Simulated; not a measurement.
# CH5NOSi: a reaction over two bond lengths

A grid of calculations on CH₅NOSi, to see where the energy is lowest and how it rises around there.

Computed with an electronic-structure code. Level: RKS PBE0-D4/def2-SVP.

### Step 1. Reference run: CH5NOSi, relaxed

input.yaml

```yaml
crystal:
  periodic: [false, false, false]
  atoms:
    - { symbol: H, position_ang: [-0.934147, 0.546813, -1.896942] }
    - { symbol: "N", position_ang: [-0.22042, -0.550156, -1.564403] }
    - { symbol: C, position_ang: [-0.291889, 0.221815, -0.50332] }
    - { symbol: Si, position_ang: [0.409021, 0.024141, 1.264421] }
    - { symbol: O, position_ang: [-0.984325, 1.274087, -0.845672] }
    - { symbol: H, position_ang: [0.268559, -1.453416, -1.58523] }
    - { symbol: H, position_ang: [1.35727, 1.157452, 1.523873] }
    - { symbol: H, position_ang: [-0.734998, 0.068325, 2.23394] }
    - { symbol: H, position_ang: [1.130929, -1.288962, 1.373333] }
basis:
  gaussian: { orbitals: def2-SVP }
hamiltonian:
  xc: pbe0
  dispersion: d4
output:
  forces: true
relax:
  f_tol: 0.02
  max_steps: 120
  constraints: [{ distance: [0, 4] }, { distance: [0, 1] }]
  escape_saddle: false
```

Run with:

```console
$ dft run input.yaml --threads 1 --pin off --max-ram 2560MiB --backend cpu --events-out ev --progress --plain --runs-dir out
```

What it wrote:

```text
Warning: RAYON_NUM_THREADS=1 ignored (pool sized by the plan → 1); use --threads N
The last accepted step is kept in <dir> (removed where the run ends without a failure and the disk answers)
Engine: dft, aarch64-unknown-linux-gnu
Functional definition: PBE0
  parameter a = 0.25
  parameter kappa = 0.804
  parameter beta = 0.06672455060314922
  exchange = (1 - a)*pbe_x(kappa = kappa, mu = beta*pi^2/3) + a*exact_x
  correlation = pbe_c(beta = beta)
921 factors; integrals over basis functions are off by at most 3.3e-4 eV
mean field evaluation 1: about -12512.4037 eV, gradient 4.7e1 eV
mean field evaluation 2: about -12508.7938 eV, gradient 6.3e1 eV
mean field evaluation 4: about -12516.7008 eV, gradient 2.1e0 eV
mean field evaluation 8: about -12516.7346 eV, gradient 1.1e-1 eV
mean field -12516.73458625 eV, -459.9815118974 hartree, gradient 3.4e-5 eV, S^2 0.000000; 0 other end points of the search recorded, 0 dependent functions left out
the calculation of the forces begins
reference -12516.73461039 eV, -459.9815127843 hartree; 20, 20 occupied and 65, 65 virtual orbitals, 921 factors
relax step   1: F+E_penalty+E_count = -12516.86527683 eV  Δ(F+E_penalty+E_count) = +0.000e0 eV  max|allowed force component| = 7.501e-1 eV/Å  Δτ_max = 0.0000 Å  (25 SCF iters, accepted)
  distance H 0 - O 4 held at 1.279302 Å   reaction = +5.5433e-1 eV/Å
  distance H 0 - N 1 held at 1.350307 Å   reaction = -5.0815e-1 eV/Å
these checks for a lower state are left out or cut short: starts, cluster_reference, orbital_swaps, neighbouring_geometries, increment
921 factors; integrals over basis functions are off by at most 3.2e-4 eV
mean field evaluation 16: about -12516.7255 eV, gradient 1.2e0 eV
mean field -12516.75346956 eV, -459.9822058463 hartree, gradient 2.4e-5 eV, S^2 0.000000; 0 other end points of the search recorded, 0 dependent functions left out
the calculation of the forces begins
reference -12516.75349362 eV, -459.9822067303 hartree; 20, 20 occupied and 65, 65 virtual orbitals, 921 factors
relax step   2: F+E_penalty+E_count = -12516.88453535 eV  Δ(F+E_penalty+E_count) = -1.926e-2 eV  max|allowed force component| = 2.778e-1 eV/Å  Δτ_max = 0.0173 Å  (30 SCF iters, accepted)
  distance H 0 - O 4 held at 1.279302 Å   reaction = +4.0141e-1 eV/Å
  distance H 0 - N 1 held at 1.350307 Å   reaction = -5.0490e-1 eV/Å
these checks for a lower state are left out or cut short: starts, cluster_reference, orbital_swaps, neighbouring_geometries, increment
921 factors; integrals over basis functions are off by at most 3.2e-4 eV
mean field -12516.75512794 eV, -459.9822667904 hartree, gradient 2.2e-5 eV, S^2 0.000000; 0 other end points of the search recorded, 0 dependent functions left out
the calculation of the forces begins
reference -12516.75515196 eV, -459.9822676732 hartree; 20, 20 occupied and 65, 65 virtual orbitals, 921 factors
relax step   3: F+E_penalty+E_count = -12516.88630865 eV  Δ(F+E_penalty+E_count) = -1.773e-3 eV  max|allowed force component| = 4.765e-2 eV/Å  Δτ_max = 0.0042 Å  (25 SCF iters, accepted)
  distance H 0 - O 4 held at 1.279302 Å   reaction = +3.4472e-1 eV/Å
  distance H 0 - N 1 held at 1.350307 Å   reaction = -4.6652e-1 eV/Å
these checks for a lower state are left out or cut short: starts, cluster_reference, orbital_swaps, neighbouring_geometries, increment
921 factors; integrals over basis functions are off by at most 3.2e-4 eV
mean field evaluation 32: about -12516.7552 eV, gradient 3.2e-4 eV
mean field -12516.75518890 eV, -459.9822690306 hartree, gradient 1.7e-5 eV, S^2 0.000000; 0 other end points of the search recorded, 0 dependent functions left out
the calculation of the forces begins
reference -12516.75521291 eV, -459.9822699131 hartree; 20, 20 occupied and 65, 65 virtual orbitals, 921 factors
relax step   4: F+E_penalty+E_count = -12516.88638583 eV  Δ(F+E_penalty+E_count) = -7.717e-5 eV  max|allowed force component| = 2.354e-2 eV/Å  Δτ_max = 0.0024 Å  (24 SCF iters, accepted)
  distance H 0 - O 4 held at 1.279302 Å   reaction = +3.3930e-1 eV/Å
  distance H 0 - N 1 held at 1.350307 Å   reaction = -4.4941e-1 eV/Å
these checks for a lower state are left out or cut short: starts, cluster_reference, orbital_swaps, neighbouring_geometries, increment
921 factors; integrals over basis functions are off by at most 3.2e-4 eV
mean field -12516.75526934 eV, -459.9822719868 hartree, gradient 2.0e-5 eV, S^2 0.000000; 0 other end points of the search recorded, 0 dependent functions left out
the calculation of the forces begins
reference -12516.75529336 eV, -459.9822728693 hartree; 20, 20 occupied and 65, 65 virtual orbitals, 921 factors
relax step   5: F+E_penalty+E_count = -12516.88646490 eV  Δ(F+E_penalty+E_count) = -7.908e-5 eV  max|allowed force component| = 1.306e-2 eV/Å  Δτ_max = 0.0021 Å  (23 SCF iters, accepted)
  distance H 0 - O 4 held at 1.279302 Å   reaction = +3.3688e-1 eV/Å
  distance H 0 - N 1 held at 1.350307 Å   reaction = -4.3760e-1 eV/Å
921 factors; integrals over basis functions are off by at most 3.2e-4 eV
mean field -12516.75526934 eV, -459.9822719868 hartree, gradient 2.0e-5 eV, S^2 0.000000; 1 other end points of the search recorded, 0 dependent functions left out
the calculation of the forces begins
reference -12516.75529336 eV, -459.9822728693 hartree; 20, 20 occupied and 65, 65 virtual orbitals, 921 factors
Total energy: -12516.88648892 eV, -459.9870942174 hartree
Atom 0 at    -0.931257     0.545078    -1.894263 Å, force    -0.242305     0.542345     0.160167 eV/Å
Atom 1 at    -0.217553    -0.547459    -1.547394 Å, force     0.230810    -0.349828     0.122997 eV/Å
Atom 2 at    -0.290611     0.221766    -0.501545 Å, force     0.007474    -0.007334     0.013055 eV/Å
Atom 3 at     0.407861     0.023847     1.259602 Å, force     0.000850    -0.000293     0.000963 eV/Å
Atom 4 at    -0.972123     1.263410    -0.836462 Å, force     0.003384    -0.181803    -0.290387 eV/Å
Atom 5 at     0.263020    -1.442445    -1.572429 Å, force    -0.002148    -0.002428    -0.009684 eV/Å
Atom 6 at     1.346800     1.151389     1.512516 Å, force     0.000307    -0.000390     0.001833 eV/Å
Atom 7 at    -0.731349     0.064414     2.217202 Å, force     0.000569    -0.000714     0.000652 eV/Å
Atom 8 at     1.125213    -1.279899     1.362773 Å, force     0.001060     0.000446     0.000405 eV/Å
Dipole moment:     0.288253    -0.417189     0.179870 e Å
```

Wall time 20 s (1 thread of Arm Neoverse V1, shared host); peak memory 0.16 GiB.

Step by step:

```csv
step,energy from step 1 (eV),largest force component (eV/Å)
1,0.0000,0.7501
2,-0.0193,0.2778
3,-0.0210,0.0476
4,-0.0211,0.0235
5,-0.0212,0.0131
```

Distances of close pairs at the start and the end, largest changes first:

```csv
bond,before (Å),after (Å),change (Å)
C3–O5,1.305,1.289,-0.016
N2–C3,1.314,1.300,-0.014
Si4–H8,1.500,1.489,-0.011
Si4–H7,1.500,1.489,-0.011
N2–H6,1.027,1.016,-0.011
Si4–H9,1.502,1.492,-0.011
C3–Si4,1.912,1.905,-0.007
```

### Step 2. Setting up the map

First coordinate, distance H1–O5 (bond that forms): 10 values from 0.873 to 2.673 Å. Second coordinate, distance H1–N2 (bond that breaks): 10 values from 0.918 to 2.718 Å.

Relaxed at each point: all other coordinates. Energies count from a guessed transition structure relaxed with its forming and breaking bonds held. Points are written as (first, second).

Below, 3 of the grid's runs; all are launched alike.

### Step 3. The run at (2.427 Å, 1.033 Å)

input.yaml

```yaml
crystal:
  periodic: [false, false, false]
  atoms:
    - { symbol: H, position_ang: [-0.737471, -0.076066, -2.35406] }
    - { symbol: "N", position_ang: [-0.202933, -0.374403, -1.521982] }
    - { symbol: C, position_ang: [-0.385788, 0.435315, -0.458658] }
    - { symbol: Si, position_ang: [0.402684, 0.03062, 1.250322] }
    - { symbol: O, position_ang: [-1.016591, 1.474017, -0.507533] }
    - { symbol: H, position_ang: [0.137946, -1.32497, -1.518262] }
    - { symbol: H, position_ang: [1.380346, 1.107603, 1.57167] }
    - { symbol: H, position_ang: [-0.686065, 0.017948, 2.26631] }
    - { symbol: H, position_ang: [1.107869, -1.289962, 1.272193] }
basis:
  gaussian: { orbitals: def2-SVP }
hamiltonian:
  xc: pbe0
  dispersion: d4
output:
  forces: true
relax:
  f_tol: 0.02
  max_steps: 50
  escape_saddle: false
  constraints: [{ distance: [0, 4] }, { distance: [0, 1] }]
scf:
  lower_state_search: "off"
```

Run with:

```console
$ dft run input.yaml --threads 1 --pin off --max-ram 2560MiB --backend cpu --events-out ev --progress --plain --runs-dir out
```

What it wrote:

```text
Warning: RAYON_NUM_THREADS=1 ignored (pool sized by the plan → 1); use --threads N
The last accepted step is kept in <dir> (removed where the run ends without a failure and the disk answers)
Engine: dft, aarch64-unknown-linux-gnu
Functional definition: PBE0
  parameter a = 0.25
  parameter kappa = 0.804
  parameter beta = 0.06672455060314922
  exchange = (1 - a)*pbe_x(kappa = kappa, mu = beta*pi^2/3) + a*exact_x
  correlation = pbe_c(beta = beta)
these checks for a lower state are left out or cut short: stability, starts, cluster_reference, orbital_swaps, neighbouring_geometries, increment
920 factors; integrals over basis functions are off by at most 4.8e-4 eV
mean field evaluation 1: about -12513.8004 eV, gradient 5.0e1 eV
mean field evaluation 2: about -12506.4770 eV, gradient 7.9e1 eV
mean field evaluation 4: about -12518.4927 eV, gradient 4.0e0 eV
mean field evaluation 8: about -12518.5473 eV, gradient 6.7e-2 eV
mean field evaluation 16: about -12518.5473 eV, gradient 2.5e-6 eV
mean field -12518.54728486 eV, -460.0481273424 hartree, gradient 2.5e-6 eV, S^2 0.000000; 0 other end points of the search recorded, 0 dependent functions left out
the calculation of the forces begins
reference -12518.54730930 eV, -460.0481282407 hartree; 20, 20 occupied and 65, 65 virtual orbitals, 920 factors
relax step   1: F+E_penalty+E_count = -12518.67862742 eV  Δ(F+E_penalty+E_count) = +0.000e0 eV  max|allowed force component| = 7.459e-1 eV/Å  Δτ_max = 0.0000 Å  (14 SCF iters, accepted)
  distance H 0 - O 4 held at 2.427000 Å   reaction = -1.2671e-1 eV/Å
  distance H 0 - N 1 held at 1.033000 Å   reaction = +1.1209e0 eV/Å
these checks for a lower state are left out or cut short: stability, starts, cluster_reference, orbital_swaps, neighbouring_geometries, increment
920 factors; integrals over basis functions are off by at most 4.8e-4 eV
mean field -12518.56640718 eV, -460.0488300748 hartree, gradient 9.0e-7 eV, S^2 0.000000; 0 other end points of the search recorded, 0 dependent functions left out
the calculation of the forces begins
reference -12518.56643163 eV, -460.0488309732 hartree; 20, 20 occupied and 65, 65 virtual orbitals, 920 factors
relax step   2: F+E_penalty+E_count = -12518.69777654 eV  Δ(F+E_penalty+E_count) = -1.915e-2 eV  max|allowed force component| = 3.208e-1 eV/Å  Δτ_max = 0.0327 Å  (20 SCF iters, accepted)
  distance H 0 - O 4 held at 2.427000 Å   reaction = -1.6301e-1 eV/Å
  distance H 0 - N 1 held at 1.033000 Å   reaction = +9.8376e-1 eV/Å
these checks for a lower state are left out or cut short: stability, starts, cluster_reference, orbital_swaps, neighbouring_geometries, increment
920 factors; integrals over basis functions are off by at most 4.6e-4 eV
mean field -12518.57479098 eV, -460.0491381739 hartree, gradient 1.2e-6 eV, S^2 0.000000; 0 other end points of the search recorded, 0 dependent functions left out
the calculation of the forces begins
reference -12518.57481548 eV, -460.0491390742 hartree; 20, 20 occupied and 65, 65 virtual orbitals, 920 factors
relax step   3: F+E_penalty+E_count = -12518.70609919 eV  Δ(F+E_penalty+E_count) = -8.323e-3 eV  max|allowed force component| = 1.789e-1 eV/Å  Δτ_max = 0.0529 Å  (21 SCF iters, accepted)
  distance H 0 - O 4 held at 2.427000 Å   reaction = -2.3554e-1 eV/Å
  distance H 0 - N 1 held at 1.033000 Å   reaction = +7.5449e-1 eV/Å
these checks for a lower state are left out or cut short: stability, starts, cluster_reference, orbital_swaps, neighbouring_geometries, increment
920 factors; integrals over basis functions are off by at most 4.4e-4 eV
mean field evaluation 32: about -12518.5465 eV, gradient 1.2e0 eV
mean field -12518.57437665 eV, -460.0491229473 hartree, gradient 8.3e-7 eV, S^2 0.000000; 0 other end points of the search recorded, 0 dependent functions left out
the calculation of the forces begins
reference -12518.57440113 eV, -460.0491238471 hartree; 20, 20 occupied and 65, 65 virtual orbitals, 920 factors
relax step   4: F+E_penalty+E_count = -12518.70568279 eV  Δ(F+E_penalty+E_count) = +4.164e-4 eV  max|allowed force component| = 2.759e-1 eV/Å  Δτ_max = 0.0136 Å  (21 SCF iters, rejected (line search))
  distance H 0 - O 4 held at 2.427000 Å   reaction = -3.3371e-1 eV/Å
  distance H 0 - N 1 held at 1.033000 Å   reaction = +8.7197e-1 eV/Å
these checks for a lower state are left out or cut short: stability, starts, cluster_reference, orbital_swaps, neighbouring_geometries, increment
920 factors; integrals over basis functions are off by at most 4.6e-4 eV
mean field -12518.57619010 eV, -460.0491895904 hartree, gradient 8.3e-7 eV, S^2 0.000000; 0 other end points of the search recorded, 0 dependent functions left out
the calculation of the forces begins
reference -12518.57621459 eV, -460.0491904903 hartree; 20, 20 occupied and 65, 65 virtual orbitals, 920 factors
relax step   5: F+E_penalty+E_count = -12518.70752468 eV  Δ(F+E_penalty+E_count) = -1.425e-3 eV  max|allowed force component| = 4.806e-2 eV/Å  Δτ_max = 0.0066 Å  (21 SCF iters, accepted)
  distance H 0 - O 4 held at 2.427000 Å   reaction = -2.3560e-1 eV/Å
  distance H 0 - N 1 held at 1.033000 Å   reaction = +8.1088e-1 eV/Å
these checks for a lower state are left out or cut short: stability, starts, cluster_reference, orbital_swaps, neighbouring_geometries, increment
920 factors; integrals over basis functions are off by at most 4.3e-4 eV
mean field -12518.57767630 eV, -460.0492442073 hartree, gradient 1.5e-6 eV, S^2 0.000000; 0 other end points of the search recorded, 0 dependent functions left out
the calculation of the forces begins
reference -12518.57770079 eV, -460.0492451075 hartree; 20, 20 occupied and 65, 65 virtual orbitals, 920 factors
relax step   6: F+E_penalty+E_count = -12518.70916862 eV  Δ(F+E_penalty+E_count) = -1.644e-3 eV  max|allowed force component| = 2.856e-2 eV/Å  Δτ_max = 0.0432 Å  (20 SCF iters, accepted)
  distance H 0 - O 4 held at 2.427000 Å   reaction = -2.6472e-1 eV/Å
  distance H 0 - N 1 held at 1.033000 Å   reaction = +8.5881e-1 eV/Å
these checks for a lower state are left out or cut short: stability, starts, cluster_reference, orbital_swaps, neighbouring_geometries, increment
920 factors; integrals over basis functions are off by at most 4.2e-4 eV
mean field -12518.57780560 eV, -460.0492489592 hartree, gradient 7.9e-7 eV, S^2 0.000000; 0 other end points of the search recorded, 0 dependent functions left out
the calculation of the forces begins
reference -12518.57783010 eV, -460.0492498594 hartree; 20, 20 occupied and 65, 65 virtual orbitals, 920 factors
relax step   7: F+E_penalty+E_count = -12518.70927813 eV  Δ(F+E_penalty+E_count) = -1.095e-4 eV  max|allowed force component| = 2.646e-2 eV/Å  Δτ_max = 0.0084 Å  (21 SCF iters, accepted)
  distance H 0 - O 4 held at 2.427000 Å   reaction = -2.5189e-1 eV/Å
  distance H 0 - N 1 held at 1.033000 Å   reaction = +8.5451e-1 eV/Å
these checks for a lower state are left out or cut short: stability, starts, cluster_reference, orbital_swaps, neighbouring_geometries, increment
920 factors; integrals over basis functions are off by at most 4.2e-4 eV
mean field evaluation 64: about -12518.5778 eV, gradient 2.3e-6 eV
mean field -12518.57783378 eV, -460.0492499947 hartree, gradient 2.3e-6 eV, S^2 0.000000; 0 other end points of the search recorded, 0 dependent functions left out
the calculation of the forces begins
reference -12518.57785828 eV, -460.0492508950 hartree; 20, 20 occupied and 65, 65 virtual orbitals, 920 factors
relax step   8: F+E_penalty+E_count = -12518.70929422 eV  Δ(F+E_penalty+E_count) = -1.609e-5 eV  max|allowed force component| = 3.717e-3 eV/Å  Δτ_max = 0.0027 Å  (14 SCF iters, accepted)
  distance H 0 - O 4 held at 2.427000 Å   reaction = -2.5493e-1 eV/Å
  distance H 0 - N 1 held at 1.033000 Å   reaction = +8.5038e-1 eV/Å
Total energy: -12518.70931872 eV, -460.0540819770 hartree
Atom 0 at    -0.736817    -0.092291    -2.364479 Å, force     0.402591    -0.421245     0.531998 eV/Å
Atom 1 at    -0.280931    -0.400352    -1.490205 Å, force    -0.375187     0.254888    -0.717858 eV/Å
Atom 2 at    -0.397859     0.458262    -0.451921 Å, force     0.002027    -0.003717    -0.000375 eV/Å
Atom 3 at     0.403519     0.022130     1.248036 Å, force     0.001406    -0.001585     0.000389 eV/Å
Atom 4 at    -0.999504     1.509330    -0.560003 Å, force    -0.029594     0.171837     0.188434 eV/Å
Atom 5 at     0.208606    -1.282141    -1.445347 Å, force     0.000607    -0.000806     0.000508 eV/Å
Atom 6 at     1.383332     1.096138     1.572684 Å, force    -0.001598     0.000041    -0.000666 eV/Å
Atom 7 at    -0.684747    -0.008711     2.264666 Å, force     0.000415     0.000401    -0.001777 eV/Å
Atom 8 at     1.104399    -1.302262     1.226570 Å, force    -0.000667     0.000186    -0.000653 eV/Å
Dipole moment:     0.264931    -0.630853    -0.224832 e Å
Checks for a lower state left out: stability, starts, cluster_reference, orbital_swaps, neighbouring_geometries, increment
```

It took 22 s on 1 thread of Arm Neoverse V1, shared host; peak memory 0.14 GiB.

That is −1.82 eV from the zero.

(Part 1 of 2 ends here.)
